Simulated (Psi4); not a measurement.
# GeCNClF (SMILES N#[C][Ge]([F])[Cl]): UBP86/def2-QZVP (density fitting, sweep point 5)

What is the vertical doublet–quartet gap of GeCNClF at UBP86/def2-QZVP (density fitting, sweep point 5)? The job is set up through a Python script.

The calculation is run with Psi4 1.11.

## 1. The molecule

GeCNClF has 5 atoms, charge 0, and is taken as a doublet. SMILES: `N#[C][Ge]([F])[Cl]`. The shape is that of a PBE0-D4/def2-TZVP optimisation.

Bond lengths: N1–C2 1.153 Å, C2–Ge3 1.929 Å, Ge3–F4 1.725 Å, Ge3–Cl5 2.128 Å. Angles: N1–C2–Ge3 173.2°, C2–Ge3–F4 104.9°, C2–Ge3–Cl5 108.6°, F4–Ge3–Cl5 108.1°.

## 2. A single-point energy at UBP86/def2-QZVP (density fitting, sweep point 5)

File cclfgen.py:

```python
import psi4

psi4.set_memory('1600 MB')
psi4.set_num_threads(1)
psi4.set_output_file('cclfgen.out', False)

m = psi4.geometry("""
0 2
N      1.169800    -1.332900     1.557000
C      0.647700    -0.755000     0.707300
Ge    -0.063200     0.127200    -0.853400
F     -1.722100    -0.343000    -0.913400
Cl     0.017500     2.230100    -0.539000
symmetry c1
""")

psi4.set_options(dict(reference='uks', puream=True, scf_type='df', dft_radial_points=99, dft_spherical_points=590, maxiter=100))

E, wfn = psi4.energy("bp86/def2-QZVP", return_wfn=True)
print(f'total energy {E:.8f} hartree = {E * 27.211386:.5f} eV')
for k, v in sorted(psi4.core.scalar_variables().items()):
    print(f'{k:45s} {v:18.10f}')
```

Launch:

```bash
$ python cclfgen.py
```

cclfgen.out:

```text
[...]
  Running in c1 symmetry.
[...]
  Nuclear repulsion =  409.391810612873996
[...]
  Multiplicity = 2
[...]
  Nalpha       = 36
  Nbeta        = 35
[...]
    Number of basis functions: 316
[...]
   @DF-UKS iter   1: -2728.18800623873767   -1.20952e+00   1.20471e-02 ADIIS/DIIS
[...]
   @DF-UKS iter  13: -2730.40724999530175   -9.73546e-08   6.53134e-07 DIIS
[...]
   @S^2 Observed:                7.515627881E-01
[...]
    Orbital Energies [Eh]
    ---------------------
    Alpha Occupied:
       1A   -397.267567     2A   -100.761137     3A    -49.266943
       4A    -43.880419     5A    -43.879228     6A    -43.879048
       7A    -24.300342     8A    -14.038845     9A     -9.960517
      10A     -9.225933    11A     -7.047744    12A     -7.040479
      13A     -7.039648    14A     -6.063153    15A     -4.280401
      16A     -4.278089    17A     -4.277468    18A     -1.202381
      19A     -1.188601    20A     -1.187233    21A     -1.186088
      22A     -1.184860    23A     -1.087418    24A     -0.861114
      25A     -0.795650    26A     -0.580383    27A     -0.464857
      28A     -0.428914    29A     -0.405016    30A     -0.385147
      31A     -0.356378    32A     -0.350794    33A     -0.343719
      34A     -0.335676    35A     -0.328898    36A     -0.259135
[...]
  @DF-UKS Final Energy: -2730.40724999530175
   => Energetics <=
    Nuclear Repulsion Energy =            409.3918106128739964
    One-Electron Energy =               -4609.1690558082882490
    Two-Electron Energy =                1599.7344587113148009
    DFT Exchange-Correlation Energy =    -130.3644635112022172
    Empirical Dispersion Energy =           0.0000000000000000
    VV10 Nonlocal Energy =                  0.0000000000000000
    Total Energy =                      -2730.4072499953017541
  UHF NO Occupations:
  HONO-2 :   34  A 1.9999062
  HONO-1 :   35  A 1.9995407
[...]
 Multipole Moments:
 ------------------------------------------------------------------------------------
     Multipole            Electronic (a.u.)      Nuclear  (a.u.)        Total (a.u.)
 ------------------------------------------------------------------------------------
 L = 1.  Multiply by 2.5417464519 to convert [e a0] to [Debye]
 Dipole X            :         -1.1669064            1.2758956            0.1089892
 Dipole Y            :         -0.5567550            0.9737854            0.4170304
 Dipole Z            :         -5.2330504            4.3130105           -0.9200399
 Magnitude           :                                                    1.0160051
[...]
```

On the terminal:

```text
total energy -2730.40725000 hartree = -74298.16562 eV
CURRENT ENERGY                                  -2730.4072499953
CURRENT REFERENCE ENERGY                        -2730.4072499953
DD SOLVATION ENERGY                                 0.0000000000
DFT FUNCTIONAL TOTAL ENERGY                     -2730.4072499953
DFT TOTAL ENERGY                                -2730.4072499953
DFT VV10 ENERGY                                     0.0000000000
DFT XC ENERGY                                    -130.3644635112
GRID ELECTRONS ALPHA                               36.0000003080
GRID ELECTRONS BETA                                35.0000003298
GRID ELECTRONS TOTAL                               71.0000006378
NUCLEAR REPULSION ENERGY                          409.3918106129
ONE-ELECTRON ENERGY                             -4609.1690558083
PCM POLARIZATION ENERGY                             0.0000000000
PE ENERGY                                           0.0000000000
SCF ITERATION ENERGY                            -2730.4072499953
SCF ITERATIONS                                     13.0000000000
SCF TOTAL ENERGY                                -2730.4072499953
TWO-ELECTRON ENERGY                              1599.7344587113
XC GRID RADIAL POINTS                              99.0000000000
XC GRID SPHERICAL POINTS                          590.0000000000
XC GRID TOTAL POINTS                           279325.0000000000
```

It took 42 s on 1 thread of Intel Xeon 6975P-C (Granite Rapids), shared host; peak memory 1.2 GiB.

## 3. The quartet at the same level

File run.py:

```python
import psi4

psi4.set_memory(1600000000)
psi4.set_num_threads(1)
psi4.core.set_output_file('run.log', False)

molecule = psi4.geometry("""
0 4
N      1.169800    -1.332900     1.557000
C      0.647700    -0.755000     0.707300
Ge    -0.063200     0.127200    -0.853400
F     -1.722100    -0.343000    -0.913400
Cl     0.017500     2.230100    -0.539000
units angstrom
symmetry c1
""")

options = {'basis': 'def2-QZVP', 'reference': 'uks', 'puream': True, 'scf_type': 'df', 'dft_radial_points': 99, 'dft_spherical_points': 590, 'maxiter': 100}
psi4.set_options(options)

e_tot, wfn = psi4.energy("bp86", return_wfn=True)
print('E =', round(e_tot, 9))
for k, v in sorted(psi4.core.scalar_variables().items()):
    print(f'{k:45s} {v:18.10f}')
```

Launch:

```bash
$ python run.py
```

run.log:

```text
[...]
  Running in c1 symmetry.
[...]
  Nuclear repulsion =  409.391810612873996
[...]
  Multiplicity = 4
[...]
  Nalpha       = 37
  Nbeta        = 34
[...]
    Number of basis functions: 316
[...]
   @DF-UKS iter   1: -2727.28388892025578   -3.05398e-01   1.24126e-02 DIIS/ADIIS
[...]
   @DF-UKS iter  27: -2730.18864503748955    1.02418e-08   6.51583e-07 DIIS
[...]
   @S^2 Observed:                3.754885979E+00
[...]
    Orbital Energies [Eh]
    ---------------------
    Alpha Occupied:
       1A   -397.247503     2A   -100.771309     3A    -49.246794
       4A    -43.860618     5A    -43.859123     6A    -43.858512
       7A    -24.287267     8A    -14.061687     9A     -9.991097
      10A     -9.236031    11A     -7.056551    12A     -7.052963
      13A     -7.049509    14A     -6.043711    15A     -4.261924
      16A     -4.258423    17A     -4.257354    18A     -1.183594
      19A     -1.169813    20A     -1.168940    21A     -1.166753
      22A     -1.165274    23A     -1.074040    24A     -0.917532
      25A     -0.805328    26A     -0.576553    27A     -0.463807
      28A     -0.430798    29A     -0.407135    30A     -0.397015
      31A     -0.386135    32A     -0.376942    33A     -0.361703
      34A     -0.349071    35A     -0.341893    36A     -0.255243
[...]
  @DF-UKS Final Energy: -2730.18864503748955
   => Energetics <=
    Nuclear Repulsion Energy =            409.3918106128739964
    One-Electron Energy =               -4609.2139802030696956
    Two-Electron Energy =                1600.0205886050118806
    DFT Exchange-Correlation Energy =    -130.3870640523052771
    Empirical Dispersion Energy =           0.0000000000000000
    VV10 Nonlocal Energy =                  0.0000000000000000
    Total Energy =                      -2730.1886450374895503
  UHF NO Occupations:
  HONO-2 :   35  A 1.0000000
  HONO-1 :   36  A 1.0000000
[...]
 Multipole Moments:
 ------------------------------------------------------------------------------------
     Multipole            Electronic (a.u.)      Nuclear  (a.u.)        Total (a.u.)
 ------------------------------------------------------------------------------------
 L = 1.  Multiply by 2.5417464519 to convert [e a0] to [Debye]
 Dipole X            :         -1.0141971            1.2758956            0.2616985
 Dipole Y            :         -0.4226056            0.9737854            0.5511799
 Dipole Z            :         -4.9156990            4.3130105           -0.6026885
 Magnitude           :                                                    0.8576239
[...]
```

On the terminal:

```text
E = -2730.188645037
CURRENT ENERGY                                  -2730.1886450375
CURRENT REFERENCE ENERGY                        -2730.1886450375
DD SOLVATION ENERGY                                 0.0000000000
DFT FUNCTIONAL TOTAL ENERGY                     -2730.1886450375
DFT TOTAL ENERGY                                -2730.1886450375
DFT VV10 ENERGY                                     0.0000000000
DFT XC ENERGY                                    -130.3870640523
GRID ELECTRONS ALPHA                               37.0000001485
GRID ELECTRONS BETA                                34.0000003366
GRID ELECTRONS TOTAL                               71.0000004851
NUCLEAR REPULSION ENERGY                          409.3918106129
ONE-ELECTRON ENERGY                             -4609.2139802031
PCM POLARIZATION ENERGY                             0.0000000000
PE ENERGY                                           0.0000000000
SCF ITERATION ENERGY                            -2730.1886450375
SCF ITERATIONS                                     27.0000000000
SCF TOTAL ENERGY                                -2730.1886450375
TWO-ELECTRON ENERGY                              1600.0205886050
XC GRID RADIAL POINTS                              99.0000000000
XC GRID SPHERICAL POINTS                          590.0000000000
XC GRID TOTAL POINTS                           279325.0000000000
```

Wall time 81 s (1 thread of Intel Xeon 6975P-C (Granite Rapids), shared host); peak memory 1.2 GiB.

## 4. What came out

Level: UBP86/def2-QZVP (density fitting, sweep point 5).

| quantity | value |
| --- | --- |
| doublet: total energy | -2730.40725 Eh |
| doublet: dipole moment | 2.58 D |
| doublet: HOMO energy (highest over α and β) | -7.05 eV |
| doublet: LUMO energy (lowest over α and β) | -5.90 eV |
| doublet: ⟨S²⟩ | 0.752 |
| quartet: total energy | -2730.18865 Eh |
| quartet: dipole moment | 2.18 D |
| quartet: HOMO energy (highest over α and β) | -3.44 eV |
| quartet: ⟨S²⟩ | 3.755 |
| vertical energy of the quartet above the doublet | 5.949 eV |

In words: At this shape the quartet lies 5.95 eV (574 kJ/mol) above the doublet.
